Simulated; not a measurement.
# C₂H₄BSi+: an energy map over bond length B2–C3 and bond length C3–H6

A grid of calculations on C2H4BSi, SMILES [CH+]=BC=[SiH2], charge +1, to see where the energy is lowest and how it rises around there.

Method: RKS r2SCAN-D4/def2-TZVP; program: unnamed code.

### Step 1. The system as given

8 atoms, charge 1, spin multiplicity 1.

Atoms are counted from 1 here; the program's logs count them from 0.

Bond lengths: C1–B2 1.393 Å, C1–H5 1.094 Å, B2–C3 1.457 Å, C3–Si4 1.799 Å, C3–H6 1.107 Å, Si4–H7 1.493 Å, Si4–H8 1.490 Å. Angles: B2–C1–H5 172.9°, C1–B2–C3 172.2°, B2–C3–Si4 116.0°, B2–C3–H6 123.3°, Si4–C3–H6 120.7°, C3–Si4–H7 122.1°, C3–Si4–H8 118.5°, H7–Si4–H8 119.4°.

Geometry (Å):

```xyz
8

C     0.0179    2.1484   -0.8710
B     0.1895    1.1132    0.0456
C     0.3020   -0.0893    0.8615
Si   -0.2242   -1.6234    0.0819
H    -0.0739    3.0443   -1.4920
H     0.6861   -0.0865    1.8993
H    -0.1648   -2.9348    0.7921
H    -0.7327   -1.5719   -1.3173
```

This geometry comes from a loose relaxation at PBE in a small basis, which is not shown.

### Step 2. Relaxing the molecule

Contents of input.yaml:

```yaml
crystal:
  periodic: [false, false, false]
  atoms:
    - { symbol: C, position_ang: [0.017932, 2.148432, -0.871029] }
    - { symbol: B, position_ang: [0.18953, 1.11318, 0.045569] }
    - { symbol: C, position_ang: [0.302004, -0.089286, 0.861475] }
    - { symbol: Si, position_ang: [-0.224154, -1.623401, 0.081885] }
    - { symbol: H, position_ang: [-0.073857, 3.044304, -1.491959] }
    - { symbol: H, position_ang: [0.686086, -0.086515, 1.899266] }
    - { symbol: H, position_ang: [-0.164816, -2.934784, 0.792098] }
    - { symbol: H, position_ang: [-0.732725, -1.571921, -1.317304] }
total_charge: 1
basis:
  gaussian: { orbitals: def2-TZVP }
hamiltonian:
  xc: r2scan
  dispersion: d4
output:
  forces: true
relax:
  f_tol: 0.003
  max_steps: 120
```

Command:

```sh
dft run input.yaml --threads 1 --pin off --max-ram 2560MiB --backend cpu --events-out ev --progress --plain --runs-dir out
```

Log:

```text
Warning: RAYON_NUM_THREADS=1 ignored (pool sized by the plan → 1); use --threads N
The last accepted step is kept in <dir> (removed where the run ends without a failure and the disk answers)
Engine: dft, aarch64-unknown-linux-gnu
Functional definition: r2SCAN
  parameter k0 = 0.174
  parameter k1 = 0.065
  parameter a1 = 4.9479
  exchange = r2scan_x(k0 = k0, k1 = k1, a1 = a1)
  correlation = r2scan_c
957 factors; their error is unknown
mean field evaluation 1: about -10666.0676 eV, gradient 7.1e1 eV
mean field evaluation 2: about -10631.0645 eV, gradient 1.1e2 eV
mean field evaluation 4: about -10675.9129 eV, gradient 2.9e1 eV
mean field evaluation 8: about -10678.9613 eV, gradient 3.7e-1 eV
mean field evaluation 16: about -10678.9388 eV, gradient 7.0e-4 eV
mean field evaluation 32: about -10678.9111 eV, gradient 1.2e0 eV
mean field -10678.93880040 eV, -392.4437624699 hartree, gradient 8.3e-6 eV, S^2 0.000000; 3 other end points of the search recorded, 0 dependent functions left out
the calculation of the forces begins
reference -10678.93881345 eV, -392.4437629497 hartree; 17, 17 occupied and 137, 137 virtual orbitals, 957 factors
relax step   1: F+E_penalty+E_count = -10678.97287277 eV  Δ(F+E_penalty+E_count) = +0.000e0 eV  max|allowed force component| = 5.588e-1 eV/Å  Δτ_max = 0.0000 Å  (74 SCF iters, accepted)
these checks for a lower state are left out or cut short: starts, cluster_reference, orbital_swaps, neighbouring_geometries, increment
957 factors; their error is unknown
mean field -10678.97366685 eV, -392.4450437886 hartree, gradient 1.1e-5 eV, S^2 0.000000; 0 other end points of the search recorded, 0 dependent functions left out
the calculation of the forces begins
reference -10678.97367987 eV, -392.4450442667 hartree; 17, 17 occupied and 137, 137 virtual orbitals, 957 factors
relax step   2: F+E_penalty+E_count = -10679.00786326 eV  Δ(F+E_penalty+E_count) = -3.499e-2 eV  max|allowed force component| = 1.624e-1 eV/Å  Δτ_max = 0.0350 Å  (36 SCF iters, accepted)
these checks for a lower state are left out or cut short: starts, cluster_reference, orbital_swaps, neighbouring_geometries, increment
957 factors; their error is unknown
mean field -10678.97072093 eV, -392.4449355279 hartree, gradient 2.3e-5 eV, S^2 0.000000; 0 other end points of the search recorded, 0 dependent functions left out
the calculation of the forces begins
reference -10678.97073393 eV, -392.4449360055 hartree; 17, 17 occupied and 137, 137 virtual orbitals, 957 factors
relax step   3: F+E_penalty+E_count = -10679.00498152 eV  Δ(F+E_penalty+E_count) = +2.882e-3 eV  max|allowed force component| = 2.555e-1 eV/Å  Δτ_max = 0.0425 Å  (38 SCF iters, rejected (line search))
these checks for a lower state are left out or cut short: starts, cluster_reference, orbital_swaps, neighbouring_geometries, increment
957 factors; their error is unknown
mean field -10678.97741012 eV, -392.4451813512 hartree, gradient 1.0e-5 eV, S^2 0.000000; 0 other end points of the search recorded, 0 dependent functions left out
the calculation of the forces begins
reference -10678.97742311 eV, -392.4451818284 hartree; 17, 17 occupied and 137, 137 virtual orbitals, 957 factors
relax step   4: F+E_penalty+E_count = -10679.01167483 eV  Δ(F+E_penalty+E_count) = -3.812e-3 eV  max|allowed force component| = 2.315e-2 eV/Å  Δτ_max = 0.0213 Å  (36 SCF iters, accepted)
these checks for a lower state are left out or cut short: starts, cluster_reference, orbital_swaps, neighbouring_geometries, increment
957 factors; their error is unknown
mean field -10678.97747815 eV, -392.4451838512 hartree, gradient 9.3e-6 eV, S^2 0.000000; 0 other end points of the search recorded, 0 dependent functions left out
the calculation of the forces begins
reference -10678.97749114 eV, -392.4451843284 hartree; 17, 17 occupied and 137, 137 virtual orbitals, 957 factors
relax step   5: F+E_penalty+E_count = -10679.01176507 eV  Δ(F+E_penalty+E_count) = -9.024e-5 eV  max|allowed force component| = 3.856e-2 eV/Å  Δτ_max = 0.0113 Å  (35 SCF iters, accepted)
these checks for a lower state are left out or cut short: starts, cluster_reference, orbital_swaps, neighbouring_geometries, increment
957 factors; their error is unknown
mean field evaluation 64: about -10679.0010 eV, gradient 2.1e-3 eV
mean field -10678.97768267 eV, -392.4451913672 hartree, gradient 9.3e-6 eV, S^2 0.000000; 0 other end points of the search recorded, 0 dependent functions left out
the calculation of the forces begins
reference -10678.97769566 eV, -392.4451918443 hartree; 17, 17 occupied and 137, 137 virtual orbitals, 957 factors
relax step   6: F+E_penalty+E_count = -10679.01200113 eV  Δ(F+E_penalty+E_count) = -2.361e-4 eV  max|allowed force component| = 4.355e-2 eV/Å  Δτ_max = 0.0170 Å  (36 SCF iters, accepted)
these checks for a lower state are left out or cut short: starts, cluster_reference, orbital_swaps, neighbouring_geometries, increment
957 factors; their error is unknown
mean field -10678.97779514 eV, -392.4451955003 hartree, gradient 9.3e-6 eV, S^2 0.000000; 0 other end points of the search recorded, 0 dependent functions left out
the calculation of the forces begins
reference -10678.97780813 eV, -392.4451959776 hartree; 17, 17 occupied and 137, 137 virtual orbitals, 957 factors
relax step   7: F+E_penalty+E_count = -10679.01212201 eV  Δ(F+E_penalty+E_count) = -1.209e-4 eV  max|allowed force component| = 3.131e-2 eV/Å  Δτ_max = 0.0048 Å  (36 SCF iters, accepted)
these checks for a lower state are left out or cut short: starts, cluster_reference, orbital_swaps, neighbouring_geometries, increment
957 factors; their error is unknown
mean field -10678.97798787 eV, -392.4452025831 hartree, gradient 9.3e-6 eV, S^2 0.000000; 0 other end points of the search recorded, 0 dependent functions left out
the calculation of the forces begins
reference -10678.97800086 eV, -392.4452030604 hartree; 17, 17 occupied and 137, 137 virtual orbitals, 957 factors
relax step   8: F+E_penalty+E_count = -10679.01232350 eV  Δ(F+E_penalty+E_count) = -2.015e-4 eV  max|allowed force component| = 1.243e-2 eV/Å  Δτ_max = 0.0138 Å  (36 SCF iters, accepted)
these checks for a lower state are left out or cut short: starts, cluster_reference, orbital_swaps, neighbouring_geometries, increment
957 factors; their error is unknown
mean field -10678.97800548 eV, -392.4452032302 hartree, gradient 9.3e-6 eV, S^2 0.000000; 0 other end points of the search recorded, 0 dependent functions left out
the calculation of the forces begins
reference -10678.97801847 eV, -392.4452037076 hartree; 17, 17 occupied and 137, 137 virtual orbitals, 957 factors
relax step   9: F+E_penalty+E_count = -10679.01234205 eV  Δ(F+E_penalty+E_count) = -1.854e-5 eV  max|allowed force component| = 6.070e-3 eV/Å  Δτ_max = 0.0021 Å  (36 SCF iters, accepted)
these checks for a lower state are left out or cut short: starts, cluster_reference, orbital_swaps, neighbouring_geometries, increment
957 factors; their error is unknown
mean field evaluation 96: about -10678.9780 eV, gradient 7.6e-6 eV
mean field -10678.97800541 eV, -392.4452032275 hartree, gradient 9.3e-6 eV, S^2 0.000000; 0 other end points of the search recorded, 0 dependent functions left out
the calculation of the forces begins
reference -10678.97801840 eV, -392.4452037049 hartree; 17, 17 occupied and 137, 137 virtual orbitals, 957 factors
relax step  10: F+E_penalty+E_count = -10679.01234205 eV  Δ(F+E_penalty+E_count) = -6.188e-9 eV  max|allowed force component| = 6.497e-3 eV/Å  Δτ_max = 0.0001 Å  (37 SCF iters, accepted)
these checks for a lower state are left out or cut short: starts, cluster_reference, orbital_swaps, neighbouring_geometries, increment
957 factors; their error is unknown
mean field -10678.97796142 eV, -392.4452016111 hartree, gradient 9.3e-6 eV, S^2 0.000000; 0 other end points of the search recorded, 0 dependent functions left out
the calculation of the forces begins
reference -10678.97797442 eV, -392.4452020885 hartree; 17, 17 occupied and 137, 137 virtual orbitals, 957 factors
relax step  11: F+E_penalty+E_count = -10679.01229888 eV  Δ(F+E_penalty+E_count) = +4.317e-5 eV  max|allowed force component| = 2.413e-2 eV/Å  Δτ_max = 0.0026 Å  (37 SCF iters, rejected (line search))
these checks for a lower state are left out or cut short: starts, cluster_reference, orbital_swaps, neighbouring_geometries, increment
957 factors; their error is unknown
mean field -10678.97800716 eV, -392.4452032918 hartree, gradient 9.3e-6 eV, S^2 0.000000; 0 other end points of the search recorded, 0 dependent functions left out
the calculation of the forces begins
reference -10678.97802015 eV, -392.4452037692 hartree; 17, 17 occupied and 137, 137 virtual orbitals, 957 factors
relax step  12: F+E_penalty+E_count = -10679.01234396 eV  Δ(F+E_penalty+E_count) = -1.903e-6 eV  max|allowed force component| = 1.246e-3 eV/Å  Δτ_max = 0.0009 Å  (36 SCF iters, accepted)
957 factors; their error is unknown
mean field evaluation 128: about -10678.9778 eV, gradient 4.2e-1 eV
mean field -10678.97800716 eV, -392.4452032918 hartree, gradient 9.3e-6 eV, S^2 0.000000; 4 other end points of the search recorded, 0 dependent functions left out
the calculation of the forces begins
reference -10678.97802015 eV, -392.4452037692 hartree; 17, 17 occupied and 137, 137 virtual orbitals, 957 factors
Total energy: -10679.01235695 eV, -392.4464656233 hartree
Atom 0 at    -0.001174     2.083454    -0.887506 Å, force     0.000232     0.000008    -0.000042 eV/Å
Atom 1 at     0.192795     1.094560     0.058797 Å, force    -0.000148     0.000695    -0.000359 eV/Å
Atom 2 at     0.308080    -0.085754     0.872679 Å, force     0.000500     0.000382     0.000870 eV/Å
Atom 3 at    -0.218526    -1.585589     0.079964 Å, force    -0.000089    -0.001246     0.000591 eV/Å
Atom 4 at    -0.076647     2.980892    -1.473592 Å, force    -0.000121     0.000016     0.000049 eV/Å
Atom 5 at     0.684645    -0.083644     1.893589 Å, force    -0.000381    -0.000162    -0.000854 eV/Å
Atom 6 at    -0.173342    -2.892875     0.757173 Å, force    -0.000041    -0.000103    -0.000158 eV/Å
Atom 7 at    -0.715831    -1.511036    -1.301104 Å, force     0.000048     0.000410    -0.000097 eV/Å
Dipole moment:    -0.057368    -0.194490    -0.073217 e Å
```

It took 1.7 min on 1 thread of Arm Neoverse V1, shared host; peak memory 0.27 GiB.

Along the way: (the energy doesn't fall at every step)

| step | energy from step 1 (eV) | largest force component (eV/Å) |
| --- | --- | --- |
| 1 | 0.0000 | 0.5588 |
| 2 | -0.0350 | 0.1624 |
| 3 | -0.0321 | 0.2555 |
| 4 | -0.0388 | 0.0231 |
| 5 | -0.0389 | 0.0386 |
| 6 | -0.0391 | 0.0436 |
| 7 | -0.0392 | 0.0313 |
| 8 | -0.0395 | 0.0124 |
| 9 | -0.0395 | 0.0061 |
| 10 | -0.0395 | 0.0065 |
| 11 | -0.0394 | 0.0241 |
| 12 | -0.0395 | 0.0012 |

Close pairs (by a distance rule), those that changed most:

| bond | before (Å) | after (Å) | change (Å) |
| --- | --- | --- | --- |
| C3–Si4 | 1.799 | 1.776 | -0.023 |
| Si4–H8 | 1.490 | 1.470 | -0.020 |
| Si4–H7 | 1.493 | 1.473 | -0.020 |
| C1–H5 | 1.094 | 1.075 | -0.019 |
| B2–C3 | 1.457 | 1.438 | -0.019 |
| C3–H6 | 1.107 | 1.088 | -0.018 |
| C1–B2 | 1.393 | 1.382 | -0.011 |

### Step 3. The grid

First coordinate, bond length B2–C3: 9 values from 1.208 to 1.870 Å. Second coordinate, bond length C3–H6: 9 values from 0.936 to 1.523 Å.

Nothing else is relaxed (all other coordinates rigid). Energies count from the relaxed molecule at the same level. Points are written as (first, second).

Of the runs on the grid, 2 are shown in the steps below; the others differ only in the two coordinates.

### Step 4. The run at (1.787 Å, 0.936 Å)

Contents of input.yaml:

```yaml
crystal:
  periodic: [false, false, false]
  atoms:
    - { symbol: C, position_ang: [-0.001174, 2.083454, -0.887506] }
    - { symbol: B, position_ang: [0.192795, 1.09456, 0.058797] }
    - { symbol: C, position_ang: [0.336025, -0.371862, 1.069964] }
    - { symbol: Si, position_ang: [-0.190581, -1.871697, 0.277249] }
    - { symbol: H, position_ang: [-0.076647, 2.980892, -1.473592] }
    - { symbol: H, position_ang: [0.659938, -0.370047, 1.948129] }
    - { symbol: H, position_ang: [-0.145397, -3.178983, 0.954458] }
    - { symbol: H, position_ang: [-0.687886, -1.797145, -1.103819] }
total_charge: 1
basis:
  gaussian: { orbitals: def2-TZVP }
hamiltonian:
  xc: r2scan
  dispersion: d4
output:
  forces: true
```

Command:

```sh
dft run input.yaml --threads 1 --pin off --max-ram 2560MiB --backend cpu --events-out ev --progress --plain --runs-dir out
```

Log:

```text
Warning: RAYON_NUM_THREADS=1 ignored (pool sized by the plan → 1); use --threads N
[... 7 set-up lines as earlier in the session ...]
957 factors; their error is unknown
mean field evaluation 1: about -10663.7972 eV, gradient 7.4e1 eV
mean field evaluation 2: about -10623.6471 eV, gradient 1.1e2 eV
mean field evaluation 4: about -10657.3786 eV, gradient 6.9e1 eV
mean field evaluation 8: about -10677.0970 eV, gradient 1.9e0 eV
mean field evaluation 16: about -10677.0912 eV, gradient 5.6e-3 eV
mean field evaluation 32: about -10674.3569 eV, gradient 9.3e0 eV
mean field -10677.09120127 eV, -392.3758644544 hartree, gradient 2.9e-5 eV, S^2 0.000000; 4 other end points of the search recorded, 0 dependent functions left out
the calculation of the forces begins
reference -10677.09121466 eV, -392.3758649465 hartree; 17, 17 occupied and 137, 137 virtual orbitals, 957 factors
Total energy: -10677.12453696 eV, -392.3770895185 hartree
Atom 0 at    -0.001174     2.083454    -0.887506 Å, force     0.064209    -0.237121     0.274341 eV/Å
Atom 1 at     0.192795     1.094560     0.058797 Å, force     0.451679    -4.491140     3.132415 eV/Å
Atom 2 at     0.336025    -0.371862     1.069964 Å, force    -3.381709     3.953837   -10.855108 eV/Å
Atom 3 at    -0.190581    -1.871697     0.277249 Å, force    -0.048883     0.222355    -0.226798 eV/Å
Atom 4 at    -0.076647     2.980892    -1.473592 Å, force    -0.012909    -0.011054    -0.029988 eV/Å
Atom 5 at     0.659938    -0.370047     1.948129 Å, force     2.908863     0.556854     7.656985 eV/Å
Atom 6 at    -0.145397    -3.178983     0.954458 Å, force     0.018917     0.032835     0.037377 eV/Å
Atom 7 at    -0.687886    -1.797145    -1.103819 Å, force    -0.000167    -0.026566     0.010776 eV/Å
Dipole moment:    -0.051249    -0.116080    -0.089885 e Å
```

Run time: 11 s. Hardware: 1 thread of Arm Neoverse V1, shared host; peak memory 0.17 GiB.

That is 182 kJ/mol from the zero.

### Step 5. The run at (1.456 Å, 1.083 Å)

Contents of input.yaml:

```yaml
crystal:
  periodic: [false, false, false]
  atoms:
    - { symbol: C, position_ang: [-0.001174, 2.083454, -0.887506] }
    - { symbol: B, position_ang: [0.192795, 1.09456, 0.058797] }
    - { symbol: C, position_ang: [0.309495, -0.100242, 0.882669] }
    - { symbol: Si, position_ang: [-0.217111, -1.600077, 0.089954] }
    - { symbol: H, position_ang: [-0.076647, 2.980892, -1.473592] }
    - { symbol: H, position_ang: [0.684279, -0.098141, 1.898751] }
    - { symbol: H, position_ang: [-0.171927, -2.907363, 0.767163] }
    - { symbol: H, position_ang: [-0.714416, -1.525524, -1.291114] }
total_charge: 1
basis:
  gaussian: { orbitals: def2-TZVP }
hamiltonian:
  xc: r2scan
  dispersion: d4
output:
  forces: true
```

Command:

```sh
dft run input.yaml --threads 1 --pin off --max-ram 2560MiB --backend cpu --events-out ev --progress --plain --runs-dir out
```

Log:

```text
Warning: RAYON_NUM_THREADS=1 ignored (pool sized by the plan → 1); use --threads N
[... 7 set-up lines as earlier in the session ...]
957 factors; their error is unknown
mean field evaluation 1: about -10666.0630 eV, gradient 7.2e1 eV
mean field evaluation 2: about -10633.6246 eV, gradient 1.1e2 eV
mean field evaluation 4: about -10675.9062 eV, gradient 2.9e1 eV
mean field evaluation 8: about -10678.9948 eV, gradient 3.4e-1 eV
mean field evaluation 16: about -10678.9718 eV, gradient 7.3e-4 eV
mean field -10678.97181553 eV, -392.4449757535 hartree, gradient 8.5e-6 eV, S^2 0.000000; 1 other end points of the search recorded, 0 dependent functions left out
the calculation of the forces begins
reference -10678.97182855 eV, -392.4449762321 hartree; 17, 17 occupied and 137, 137 virtual orbitals, 957 factors
Total energy: -10679.00612094 eV, -392.4462364542 hartree
Atom 0 at    -0.001174     2.083454    -0.887506 Å, force     0.004938    -0.018314     0.020521 eV/Å
Atom 1 at     0.192795     1.094560     0.058797 Å, force     0.050789    -0.508561     0.354029 eV/Å
Atom 2 at     0.309495    -0.100242     0.882669 Å, force    -0.114767     0.494216    -0.521537 eV/Å
Atom 3 at    -0.217111    -1.600077     0.089954 Å, force    -0.003035     0.008223    -0.011432 eV/Å
Atom 4 at    -0.076647     2.980892    -1.473592 Å, force    -0.001065    -0.000937    -0.002114 eV/Å
Atom 5 at     0.684279    -0.098141     1.898751 Å, force     0.062350     0.024378     0.158949 eV/Å
Atom 6 at    -0.171927    -2.907363     0.767163 Å, force     0.000939     0.002315     0.001481 eV/Å
Atom 7 at    -0.714416    -1.525524    -1.291114 Å, force    -0.000150    -0.001321     0.000101 eV/Å
Dipole moment:    -0.056731    -0.189561    -0.073579 e Å
```

Run time: 9.3 s. Hardware: 1 thread of Arm Neoverse V1, shared host; peak memory 0.17 GiB.

Energy on the map's scale: 0.6 kJ/mol.

### Step 6. All points together

81 points were computed. Energies in kJ/mol, from the relaxed molecule at the same level:

```tsv
bond length C3–H6 (Å) ↓, bond length B2–C3 (Å) →	1.208	1.291	1.374	1.456	1.539	1.622	1.704	1.787	1.870
1.523	292	197	156	150	167	199	239	285	333
1.450	260	165	123	116	133	165	205	250	298
1.377	229	133	90	83	100	131	171	217	264
1.303	199	102	60	52	69	100	139	185	232
1.230	174	77	34	26	42	73	113	158	205
1.156	156	59	15	7	23	54	93	138	186
1.083	150	53	9	1	16	47	86	131	179
1.009	163	65	21	13	28	58	98	143	190
0.936	203	105	61	52	67	98	137	182	230
```

The largest force on an atom (eV/Å) at each point:

```csv
"bond length C3–H6 (Å) ↓, bond length B2–C3 (Å) →",1.208,1.291,1.374,1.456,1.539,1.622,1.704,1.787,1.870
1.523,18.6,10.9,6.2,4.8,4.9,4.9,5.1,5.5,5.6
1.450,18.6,11.0,6.2,4.8,4.8,4.8,5.1,5.5,5.6
1.377,18.6,10.9,6.1,4.6,4.6,4.6,5.1,5.5,5.6
1.303,18.4,10.7,5.8,4.1,4.1,4.3,5.1,5.5,5.6
1.230,17.9,10.1,5.2,3.3,3.3,4.3,5.1,5.5,5.6
1.156,17.1,9.2,4.1,1.9,2.9,4.3,5.1,5.5,5.6
1.083,16.1,8.1,2.8,0.7,2.9,4.3,5.1,5.5,5.6
1.009,16.1,8.2,3.4,3.7,5.5,6.7,7.4,7.7,7.8
0.936,16.1,8.2,8.2,8.4,10.0,11.1,11.7,12.0,12.1
```

### Step 7. Summary of results

```
                       quantity                                                                             value
                   lowest point                                                    (1.456 Å, 1.083 Å), 0.6 kJ/mol
         highest computed point                                   (1.870 Å, 1.523 Å), 332 kJ/mol above the lowest
largest force on an atom (eV/Å)  0.7 at (1.456 Å, 1.083 Å) to 18.6 at (1.208 Å, 1.450 Å); 0.7 at the lowest point
        time for the whole task                                                   16 min on 1 thread, shared host
```

The lowest computed point is at (1.456 Å, 1.083 Å), 0.6 kJ/mol from the relaxed molecule at the same level. No other kind of well shows on this grid. The highest computed point, (1.870 Å, 1.523 Å), lies 332 kJ/mol above the lowest. Round the minimum the two coordinates are nearly uncoupled.
